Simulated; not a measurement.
# Ta2PN: optical response, part 3 of 4

The task, for Ta2PN: relax the cell, relax to small forces and stress, get the dielectric function and estimate band transport.

DFT PBEsol, scalar-relativistic, plane waves, PAW. Earlier steps stand in the parts before. The cell was made up by rule, so the compound may not exist in this form.

### 5 Relaxing to 0.001 eV/Å, with the smearing for a metal

Response runs need a geometry at rest under their own mesh and occupations; hence this stricter relaxation.

Contents of input.yaml:

```yaml
crystal:
  lattice:
    - [3.397972426, 0.0, 0.0]
    - [-1.698986213, 2.9427304423, 0.0]
    - [0.0, 0.0, 6.4141649929]
  atoms:
    - { symbol: Ta, position: [0.3333333333, 0.6666666667, -0.0565699996] }
    - { symbol: Ta, position: [0.6666666667, 0.3333333333, 0.5755778449] }
    - { symbol: P, position: [0.3333333333, 0.6666666667, 0.3365434545] }
    - { symbol: "N", position: [0.6666666667, 0.3333333333, 0.9144487002] }
basis:
  ecutwfc: 420
kpoints:
  mp_grid: { grid: [15, 15, 8] }
hamiltonian:
  xc: pbesol
scf:
  occupations: { method: fermi_dirac, width: 0.15 }
output:
  forces: true
  stress: true
  eigenvalues: true
relax:
  adjacent_minimum: "off"
  f_tol: 0.001
  max_steps: 60
  cell: { stress_tol: 0.01 }
```

What it wrote:

```text
Warning: RAYON_NUM_THREADS=1 ignored (pool sized by the plan → 1); use --threads N
band count auto-derived: 23 (N_el = 36.0; filled up to band 18; 22 by the electrons, moments and atoms)
Engine: dft, aarch64-unknown-linux-gnu
Pseudopotentials: kind: paw
Pseudopotential: Ta, paw, valence charge 13, recommended cutoff 420 eV (normal), Ta.paw
Pseudopotential: P, paw, valence charge 5, recommended cutoff 420 eV (normal), P.paw
Pseudopotential: N, paw, valence charge 5, recommended cutoff 420 eV (normal), N.paw
Functional definition: PBEsol
  exchange = pbesol_x
  correlation = pbesol_c
Crystal: 4 atoms, lattice volume = 64.137 Å³
Basis set: ecut = 420 eV, 1257 PW (Γ), exchange–correlation on 48×48×90 points (8 copies of the dense FFT grid, shifted against one another)
Bands: 23, of which v1, the nominal top of the filled ones, is band 18 counted from 1 (17 counted from 0)
Symmetry: 6 space group operations
Space group: P3m1 (ITA 156), of the structure as read, at distance tolerance 4.0e-5 Å
k-points: 192 of 1800 (time reversal used)
Non-local potential: Ta, projectors of the file, l = 0: 3, l = 1: 2, l = 2: 2, l = 3: 1
Non-local potential: P, projectors of the file, l = 0: 2, l = 1: 2, l = 2: 2
Non-local potential: N, projectors of the file, l = 0: 2, l = 1: 2, l = 2: 1
PAW form: soft (Blöchl's): semilocal exchange-correlation on the pseudo side does not see the compensation charge
PAW frozen core: Ta, regenerated for the run's functional, and the local potential with it (the file was generated under x = pbe(κ = 0.804, μ = 0.2195149727645171), c = pbe(β = 0.06672455060314922))
PAW frozen core: P, regenerated for the run's functional, and the local potential with it (the file was generated under x = pbe(κ = 0.804, μ = 0.2195149727645171), c = pbe(β = 0.06672455060314922))
PAW frozen core: N, regenerated for the run's functional, and the local potential with it (the file was generated under x = pbe(κ = 0.804, μ = 0.2195149727645171), c = pbe(β = 0.06672455060314922))
PAW one-centre angular grid: Ta, 590 points (default); XC on 64 Gauss nodes
PAW one-centre angular grid: P, 110 points (default); XC on 64 Gauss nodes
PAW one-centre angular grid: N, 110 points (default); XC on 64 Gauss nodes
Initial density: superposition of atomic densities (neutral atoms: chi_scale 0, normalization atom), corrected by the library's trained network
Initial wavefunctions: pseudopotential atomic-orbital guess
Functional: x = pbesol(κ = 0.804, μ = 0.12345679012345678), c = pbesol(β = 0.046)
SCF iter   1: F=—  HF=-20734.037005 eV  |F-HF|=—  |Δ(HF+E_count)|=         —  Δρ=1.19e-2  dr2=3.13e-1  ethr=1.77e-3  ⟨swp⟩=5.2  Hψ=21213  notcnv=0
preconditioner: auto → Kerker (q_TF=auto, 2.478 Å⁻¹)  [metal: Δε(μ)=0.018 eV  Ē_g=7.765 eV  σ=0.150 eV  W_gap=0.03  n_scr=22 (ndim 8)  ℏωp=20.7 eV  f_vac=0.000  D(μ)=1.96/eV (n_scr^D=22)]
SCF iter   2: F=—  HF=-20734.004847 eV  |F-HF|=—  |Δ(HF+E_count)|=   3.22e-2  Δρ=4.06e-3  dr2=2.76e-2  ethr=8.71e-4  ⟨swp⟩=1.0  Hψ=5952  notcnv=0
SCF iter   3: F=—  HF=-20734.002031 eV  |F-HF|=—  |Δ(HF+E_count)|=   2.82e-3  Δρ=1.85e-3  dr2=3.88e-3  ethr=7.66e-5  ⟨swp⟩=1.0  Hψ=4416  notcnv=0
SCF iter   4: F=—  HF=-20734.001430 eV  |F-HF|=—  |Δ(HF+E_count)|=   6.02e-4  Δρ=7.58e-4  dr2=5.25e-4  ethr=1.08e-5  ⟨swp⟩=2.0  Hψ=5842  notcnv=0
SCF iter   5: F=—  HF=-20734.001338 eV  |F-HF|=—  |Δ(HF+E_count)|=   9.17e-5  Δρ=2.37e-4  dr2=5.03e-5  ethr=1.46e-6  ⟨swp⟩=2.0  Hψ=5739  notcnv=0
SCF iter   6: F=—  HF=-20734.001342 eV  |F-HF|=—  |Δ(HF+E_count)|=   3.47e-6  Δρ=6.35e-5  dr2=4.09e-6  ethr=1.40e-7  ⟨swp⟩=2.0  Hψ=5510  notcnv=0
SCF iter   7: F=—  HF=-20734.001341 eV  |F-HF|=—  |Δ(HF+E_count)|=   3.69e-7  Δρ=1.76e-5  dr2=4.24e-7  ethr=1.14e-8  ⟨swp⟩=2.0  Hψ=6078  notcnv=0
SCF iter   8: F=-20734.001341 eV  HF=-20734.001341 eV  |F-HF|=3.20e-8  |Δ(HF+E_count)|=   4.02e-8  Δρ=6.00e-6  dr2=4.46e-8  ethr=2.78e-10  ⟨swp⟩=6.1  Hψ=17286  notcnv=0
SCF 1 converged in 8 iterations: F = -20734.001341 eV  dr2 = 4.46e-8
relax step   1: F+E_penalty+E_count = -20734.00134121 eV  Δ(F+E_penalty+E_count) = +0.000e0 eV  max|allowed force component| = 8.967e-2 eV/Å  Δτ_max = 0.0000 Å  P = +0.192 GPa  Ω = 64.137 Å³  (8 SCF iters, dr2 threshold 1.00e-7 eV, accepted)
Crystal: 4 atoms, lattice volume = 64.142 Å³
Basis set: ecut = 420 eV, 1221 PW (Γ), exchange–correlation on 48×48×90 points (8 copies of the dense FFT grid, shifted against one another)
Initial density: handed on by an earlier stage of this run
Initial wavefunctions: those handed on with the density
iter 1 solved again at ethr=9.29e-6 eV; its pass at ethr=3.10e-3 eV (dr2=3.34e-3 eV) is discarded
SCF iter   1: F=—  HF=-20734.004093 eV  |F-HF|=—  |Δ(HF+E_count)|=         —  Δρ=1.68e-3  dr2=3.38e-3  ethr=9.29e-6  ⟨swp⟩=1.0  Hψ=25559  notcnv=0
preconditioner: auto → Kerker (q_TF=auto, 2.478 Å⁻¹)  [metal: Δε(μ)=0.028 eV  Ē_g=7.794 eV  σ=0.150 eV  W_gap=0.05  n_scr=22 (ndim 8)  ℏωp=20.7 eV  f_vac=0.000  D(μ)=2.19/eV (n_scr^D=22)]
SCF iter   2: F=—  HF=-20734.003695 eV  |F-HF|=—  |Δ(HF+E_count)|=   3.98e-4  Δρ=8.70e-4  dr2=9.79e-4  ethr=9.29e-6  ⟨swp⟩=1.3  Hψ=4482  notcnv=0
SCF iter   3: F=—  HF=-20734.003528 eV  |F-HF|=—  |Δ(HF+E_count)|=   1.67e-4  Δρ=3.57e-4  dr2=1.63e-4  ethr=2.72e-6  ⟨swp⟩=2.3  Hψ=5907  notcnv=0
SCF iter   4: F=—  HF=-20734.003502 eV  |F-HF|=—  |Δ(HF+E_count)|=   2.52e-5  Δρ=1.02e-4  dr2=1.69e-5  ethr=4.53e-7  ⟨swp⟩=2.0  Hψ=6129  notcnv=0
SCF iter   5: F=—  HF=-20734.003500 eV  |F-HF|=—  |Δ(HF+E_count)|=   2.89e-6  Δρ=4.59e-5  dr2=1.84e-6  ethr=4.70e-8  ⟨swp⟩=2.2  Hψ=5739  notcnv=0
SCF iter   6: F=-20734.003499 eV  HF=-20734.003499 eV  |F-HF|=2.28e-7  |Δ(HF+E_count)|=   2.47e-7  Δρ=1.45e-5  dr2=3.35e-7  ethr=1.11e-9  ⟨swp⟩=6.6  Hψ=18887  notcnv=0
SCF 2 converged in 6 iterations: F = -20734.003499 eV  dr2 = 3.35e-7
relax step   2: F+E_penalty+E_count = -20734.00349907 eV  Δ(F+E_penalty+E_count) = -2.158e-3 eV  max|allowed force component| = 6.275e-2 eV/Å  Δτ_max = 0.0116 Å  P = +0.222 GPa  Ω = 64.142 Å³  energy of the carried Pulay correction = -5.993e-6 eV  (6 SCF iters, dr2 threshold 4.00e-7 eV, accepted)
Crystal: 4 atoms, lattice volume = 64.246 Å³
Basis set: ecut = 420 eV, 1245 PW (Γ), exchange–correlation on 48×48×90 points (8 copies of the dense FFT grid, shifted against one another)
iter 1 solved again at ethr=3.42e-7 eV; its pass at ethr=3.10e-3 eV (dr2=1.23e-4 eV) is discarded
SCF iter   1: F=—  HF=-20734.003605 eV  |F-HF|=—  |Δ(HF+E_count)|=         —  Δρ=3.73e-4  dr2=1.20e-4  ethr=3.42e-7  ⟨swp⟩=2.7  Hψ=24422  notcnv=0
preconditioner: auto → Kerker (q_TF=auto, 2.477 Å⁻¹)  [metal: Δε(μ)=0.021 eV  Ē_g=7.790 eV  σ=0.150 eV  W_gap=0.03  n_scr=22 (ndim 8)  ℏωp=20.7 eV  f_vac=0.000  D(μ)=2.19/eV (n_scr^D=22)]
SCF iter   2: F=—  HF=-20734.003590 eV  |F-HF|=—  |Δ(HF+E_count)|=   1.45e-5  Δρ=1.41e-4  dr2=1.43e-5  ethr=3.33e-7  ⟨swp⟩=2.0  Hψ=5406  notcnv=0
SCF iter   3: F=—  HF=-20734.003587 eV  |F-HF|=—  |Δ(HF+E_count)|=   3.15e-6  Δρ=5.62e-5  dr2=2.14e-6  ethr=3.98e-8  ⟨swp⟩=2.2  Hψ=5863  notcnv=0
SCF iter   4: F=-20734.003586 eV  HF=-20734.003586 eV  |F-HF|=4.95e-8  |Δ(HF+E_count)|=   5.52e-7  Δρ=1.27e-5  dr2=1.03e-7  ethr=1.11e-9  ⟨swp⟩=6.6  Hψ=19428  notcnv=0
SCF 3 converged in 4 iterations: F = -20734.003586 eV  dr2 = 1.03e-7
relax step   3: F+E_penalty+E_count = -20734.00358644 eV  Δ(F+E_penalty+E_count) = -8.737e-5 eV  max|allowed force component| = 2.746e-2 eV/Å  Δτ_max = 0.0021 Å  P = -0.094 GPa  Ω = 64.246 Å³  energy of the carried Pulay correction = -1.256e-4 eV  (4 SCF iters, dr2 threshold 4.00e-7 eV, accepted)
Crystal: 4 atoms, lattice volume = 64.229 Å³
iter 1 solved again at ethr=3.03e-7 eV; its pass at ethr=3.10e-3 eV (dr2=1.09e-4 eV) is discarded
SCF iter   1: F=—  HF=-20734.003699 eV  |F-HF|=—  |Δ(HF+E_count)|=         —  Δρ=2.60e-4  dr2=1.08e-4  ethr=3.03e-7  ⟨swp⟩=1.2  Hψ=21538  notcnv=0
preconditioner: auto → Kerker (q_TF=auto, 2.477 Å⁻¹)  [metal: Δε(μ)=0.016 eV  Ē_g=7.792 eV  σ=0.150 eV  W_gap=0.03  n_scr=22 (ndim 8)  ℏωp=20.7 eV  f_vac=0.000  D(μ)=2.20/eV (n_scr^D=22)]
SCF iter   2: F=—  HF=-20734.003688 eV  |F-HF|=—  |Δ(HF+E_count)|=   1.15e-5  Δρ=1.36e-4  dr2=2.94e-5  ethr=3.01e-7  ⟨swp⟩=1.4  Hψ=4497  notcnv=0
SCF iter   3: F=—  HF=-20734.003689 eV  |F-HF|=—  |Δ(HF+E_count)|=   7.11e-7  Δρ=3.35e-5  dr2=3.40e-6  ethr=8.16e-8  ⟨swp⟩=2.1  Hψ=5138  notcnv=0
SCF iter   4: F=—  HF=-20734.003688 eV  |F-HF|=—  |Δ(HF+E_count)|=   4.59e-7  Δρ=1.56e-5  dr2=3.32e-7  ethr=9.44e-9  ⟨swp⟩=2.4  Hψ=5671  notcnv=0
SCF iter   5: F=-20734.003688 eV  HF=-20734.003688 eV  |F-HF|=4.31e-8  |Δ(HF+E_count)|=   5.03e-8  Δρ=8.93e-6  dr2=6.47e-8  ethr=1.95e-10  ⟨swp⟩=5.2  Hψ=15801  notcnv=0
SCF 4 converged in 5 iterations: F = -20734.003688 eV  dr2 = 6.47e-8
relax step   4: F+E_penalty+E_count = -20734.00368813 eV  Δ(F+E_penalty+E_count) = -1.017e-4 eV  max|allowed force component| = 1.384e-2 eV/Å  Δτ_max = 0.0021 Å  P = -0.048 GPa  Ω = 64.229 Å³  energy of the carried Pulay correction = -1.061e-4 eV  (5 SCF iters, dr2 threshold 7.01e-8 eV, accepted)
Crystal: 4 atoms, lattice volume = 64.210 Å³
iter 1 solved again at ethr=2.18e-7 eV; its pass at ethr=3.10e-3 eV (dr2=7.86e-5 eV) is discarded
SCF iter   1: F=—  HF=-20734.003745 eV  |F-HF|=—  |Δ(HF+E_count)|=         —  Δρ=2.27e-4  dr2=7.84e-5  ethr=2.18e-7  ⟨swp⟩=2.3  Hψ=22918  notcnv=0
preconditioner: auto → Kerker (q_TF=auto, 2.477 Å⁻¹)  [metal: Δε(μ)=0.004 eV  Ē_g=7.794 eV  σ=0.150 eV  W_gap=0.01  n_scr=22 (ndim 8)  ℏωp=20.7 eV  f_vac=0.000  D(μ)=2.20/eV (n_scr^D=22)]
SCF iter   2: F=—  HF=-20734.003741 eV  |F-HF|=—  |Δ(HF+E_count)|=   3.73e-6  Δρ=1.20e-4  dr2=2.27e-5  ethr=2.18e-7  ⟨swp⟩=1.3  Hψ=4489  notcnv=0
SCF iter   3: F=—  HF=-20734.003738 eV  |F-HF|=—  |Δ(HF+E_count)|=   3.79e-6  Δρ=3.12e-5  dr2=3.02e-6  ethr=6.30e-8  ⟨swp⟩=2.1  Hψ=5140  notcnv=0
SCF iter   4: F=—  HF=-20734.003737 eV  |F-HF|=—  |Δ(HF+E_count)|=   3.70e-7  Δρ=1.50e-5  dr2=2.95e-7  ethr=8.38e-9  ⟨swp⟩=2.2  Hψ=5596  notcnv=0
SCF iter   5: F=—  HF=-20734.003737 eV  |F-HF|=—  |Δ(HF+E_count)|=   4.87e-8  Δρ=8.00e-6  dr2=4.85e-8  ethr=8.19e-10  ⟨swp⟩=2.0  Hψ=6318  notcnv=0
SCF iter   6: F=-20734.003737 eV  HF=-20734.003737 eV  |F-HF|=3.29e-9  |Δ(HF+E_count)|=   7.62e-9  Δρ=2.75e-6  dr2=5.93e-9  ethr=5.00e-11  ⟨swp⟩=5.1  Hψ=15259  notcnv=0
SCF 5 converged in 6 iterations: F = -20734.003737 eV  dr2 = 5.93e-9
relax step   5: F+E_penalty+E_count = -20734.00373721 eV  Δ(F+E_penalty+E_count) = -4.908e-5 eV  max|allowed force component| = 9.518e-4 eV/Å  Δτ_max = 0.0021 Å  P = -0.002 GPa  Ω = 64.210 Å³  energy of the carried Pulay correction = -8.436e-5 eV  (6 SCF iters, dr2 threshold 1.80e-8 eV, accepted)
Initial wavefunctions: pseudopotential atomic-orbital guess (no wavefunctions were taken with the density)
iter 1 solved again at ethr=7.52e-8 eV; its pass at ethr=3.10e-3 eV (dr2=2.71e-5 eV) is discarded
SCF iter   1: F=—  HF=-20734.003823 eV  |F-HF|=—  |Δ(HF+E_count)|=         —  Δρ=8.19e-5  dr2=1.14e-7  ethr=7.52e-8  ⟨swp⟩=3.0  Hψ=31994  notcnv=0
preconditioner: auto → Kerker (q_TF=auto, 2.477 Å⁻¹)  [metal: Δε(μ)=0.004 eV  Ē_g=7.795 eV  σ=0.150 eV  W_gap=0.01  n_scr=22 (ndim 8)  ℏωp=20.7 eV  f_vac=0.000  D(μ)=2.20/eV (n_scr^D=22)]
SCF iter   2: F=—  HF=-20734.003831 eV  |F-HF|=—  |Δ(HF+E_count)|=   8.87e-6  Δρ=4.16e-5  dr2=2.93e-8  ethr=3.18e-10  ⟨swp⟩=2.0  Hψ=7463  notcnv=0
SCF iter   3: F=—  HF=-20734.003832 eV  |F-HF|=—  |Δ(HF+E_count)|=   1.04e-6  Δρ=2.32e-6  dr2=3.06e-9  ethr=8.15e-11  ⟨swp⟩=2.0  Hψ=4677  notcnv=0
SCF iter   4: F=—  HF=-20734.003832 eV  |F-HF|=—  |Δ(HF+E_count)|=  4.37e-10  Δρ=5.98e-7  dr2=2.81e-10  ethr=8.51e-12  ⟨swp⟩=2.0  Hψ=5839  notcnv=0
SCF iter   5: F=—  HF=-20734.003832 eV  |F-HF|=—  |Δ(HF+E_count)|=  1.82e-11  Δρ=2.24e-7  dr2=6.24e-11  ethr=1.00e-12  ⟨swp⟩=1.2  Hψ=4466  notcnv=0
SCF iter   6: F=—  HF=-20734.003832 eV  |F-HF|=—  |Δ(HF+E_count)|=  2.18e-11  Δρ=2.07e-7  dr2=1.47e-11  ethr=1.00e-12  ⟨swp⟩=1.0  Hψ=4416  notcnv=0
SCF iter   7: F=—  HF=-20734.003832 eV  |F-HF|=—  |Δ(HF+E_count)|=  1.82e-11  Δρ=1.02e-7  dr2=2.82e-12  ethr=1.00e-12  ⟨swp⟩=1.0  Hψ=4416  notcnv=0
SCF iter   8: F=-20734.003832 eV  HF=-20734.003832 eV  |F-HF|=7.28e-12  |Δ(HF+E_count)|=  3.64e-12  Δρ=1.85e-8  dr2=2.50e-13  ethr=1.00e-12  ⟨swp⟩=5.8  Hψ=18639  notcnv=0
SCF 6 converged in 8 iterations: F = -20734.003832 eV  dr2 = 2.50e-13
relax step   6: F+E_penalty+E_count = -20734.00383246 eV  Δ(F+E_penalty+E_count) = -9.525e-5 eV  max|allowed force component| = 9.488e-4 eV/Å  Δτ_max = 0.0000 Å  P = +0.001 GPa  Ω = 64.210 Å³  stress off target by 7.31e-3 GPa  SCF on the basis re-selected at this cell (its energy is not comparable with the rows above)  (8 SCF iters)
basis re-selected at this cell: Δ(F+E_penalty+E_count) = -9.525e-5 eV, ΔP = +0.002 GPa vs the last step (what re-selecting the basis moved, of the pressure what is left beyond the Pulay correction that the steps carried, after the strain that the cell walked since its last selection, with what the two solves' SCF thresholds leave and, on support functions, any second-order correction that the steps lacked; it is no measure of the basis error at this ecutwfc). This SCF's stress stands 7.31e-3 GPa from its target on what of the cell is left free (relax.cell.stress_tol is 1.00e-2 GPa) and its largest allowed force component is 9.49e-4 eV/Å (relax.f_tol is 1.00e-3 eV/Å): within both
SCF converged after 8 iterations
Free energy (F): -20734.003832 eV
Harris-Foulkes:  -20734.003832 eV  (|F-HF|=7.28e-12)
Internal energy: -20733.836099 eV  (E = F + TS)
E sigma→0 (E₀):  -20733.919966 eV
Entropy (-TS):   -0.167734 eV (-41.933 meV/atom)
Fermi energy:    13.523256 eV
--- Per-component energies (eV) ---
  E_band       = -304.020258
  E_kinetic    = 934.804563
  E_local      = -2039.733266  (includes V_loc(G=0)·N_el)
  E_nonlocal   = 115.136863
  E_hartree    = 744.054968
  E_xc         = -554.279685
  E_vxc        = -543.980461  (∫ρ·V_xc dr)
  E_paw        = -17222.561330  (= ΣΔE_a)
  E_vpaw       = -258.358265  (= ΣTr[D̂ρ^β])
  E_aug_tail   = 0.000369  (compensation charges beyond the density's cutoff)
  E_ewald      = -2711.760067
  E_core_change = 0.501488  (= ΣΔE_core)
  E_smearing   = -0.167734  (= −TS)
  E_closure    = 0.000000  (closes the sum)
  Σ components = -20734.003832   (vs F -20734.003832, Δ=0.00e0)
--- Forces (eV/Å), atoms counted from 1 ---
  atom   1  Ta     0.00000000     0.00000000    -0.00070957
  atom   2  Ta     0.00000000     0.00000000    -0.00027155
  atom   3  P      0.00000000    -0.00000000     0.00094883
  atom   4  N      0.00000000     0.00000000     0.00003239
  max |Σ_I F_I| component: 1.01e-7 eV/Å
--- Stress (GPa, compression-positive) ---
        0.004917       0.000000      -0.000000
        0.000000       0.004917      -0.000000
       -0.000000      -0.000000      -0.007311
  P = ⅓ Tr σ = 0.0008 GPa (0.008 kbar)
--- Band table (eV; the first three rows and the last of 192) ---
  k-point 0: bands = ["-54.6653", "-54.0892", "-21.2850", "-21.2850", "-21.2051", "-20.6027", "-20.4995", "-20.4995", "-2.8238", "2.4631", "6.9628", "6.9628", "7.7378", "9.6583", "11.7462", "12.4565", "12.4565", "13.7344", "13.7344", "16.1593", "16.1593", "16.3021", "18.0479"]
  k-point 1: bands = ["-54.6654", "-54.0892", "-21.2850", "-21.2850", "-21.2042", "-20.6038", "-20.4995", "-20.4995", "-2.8186", "2.4581", "6.9619", "6.9619", "7.7304", "9.4803", "12.0549", "12.4253", "12.4253", "13.8107", "13.8107", "16.1284", "16.1284", "16.3018", "17.9821"]
  k-point 2: bands = ["-54.6654", "-54.0892", "-21.2850", "-21.2850", "-21.2019", "-20.6065", "-20.4996", "-20.4996", "-2.8060", "2.4458", "6.9601", "6.9601", "7.7164", "9.1532", "12.3588", "12.3588", "12.7476", "14.0000", "14.0000", "16.0309", "16.0309", "16.2931", "17.6794"]
  k-point 191: bands = ["-54.6505", "-54.0791", "-21.6180", "-21.4876", "-21.1226", "-20.6418", "-20.6296", "-20.6066", "-1.3630", "4.3229", "7.4501", "7.7487", "8.8332", "9.9314", "9.9458", "11.5434", "12.2378", "12.5268", "13.4206", "14.6621", "15.8659", "17.2257", "17.2906"]
--- Relaxed structure (5 steps of the walk, 5 accepted, 1 SCFs on fresh bases) ---
  F+E_penalty+E_count = -20734.00383246 eV   max|allowed force component| = 9.488e-4 eV/Å   (the final SCF, on the basis selected at the relaxed cell)
  cell:  # Å, volume = 64.2103 Å³
    - [3.4080917856252193, 2.1798615918827563e-34, -2.452344290868101e-34]
    - [-1.7040458928126097, 2.951494064780509, 7.542182666079373e-35]
    - [-4.629154957409191e-34, -1.0287011016464868e-34, 6.383389887925892]
  atoms:
    - { symbol: Ta, position: [0.3333333333333333, 0.6666666666666666, -0.05893891626260747] }
    - { symbol: Ta, position: [0.6666666666666665, 0.3333333333333332, 0.5751342707818472] }
    - { symbol: P, position: [0.3333333333333333, 0.6666666666666666, 0.3370780059700486] }
    - { symbol: N, position: [0.6666666666666665, 0.3333333333333332, 0.9167266395107114] }
```

It took 2.4 min on 1 thread of an Arm CPU, shared host; peak memory 0.57 GiB.

Relaxation path:

```csv
step,energy from step 1 (eV/cell),largest force component (eV/Å),pressure (GPa),volume (Å³)
1,0.0000,0.0897,0.19,64.14
2,-0.0022,0.0628,0.22,64.14
3,-0.0022,0.0275,-0.09,64.25
4,-0.0023,0.0138,-0.05,64.23
5,-0.0024,0.0010,0.00,64.21
6,-0.0025,0.0009,0.00,64.21
```

Step 1 is the start. Step 6 repeats the geometry before it on a plane-wave basis chosen anew for that cell, so its energy need not be comparable with the rows above.

|  | before | after | change |
| --- | --- | --- | --- |
| a (Å) | 3.398 | 3.408 | +0.3 % |
| b (Å) | 3.398 | 3.408 | +0.3 % |
| c (Å) | 6.414 | 6.383 | -0.5 % |
| volume (Å³/atom) | 16.03 | 16.05 | +0.1 % |
| shortest distance (Å) | 1.971 | 1.974 | +0.2 % |
| space group (0.01 Å) | P3m1 | P3m1 | same |

The run keeps the 6 symmetry operations of the start, so it could not have lowered the symmetry.

(Continued in part 4 of 4.)
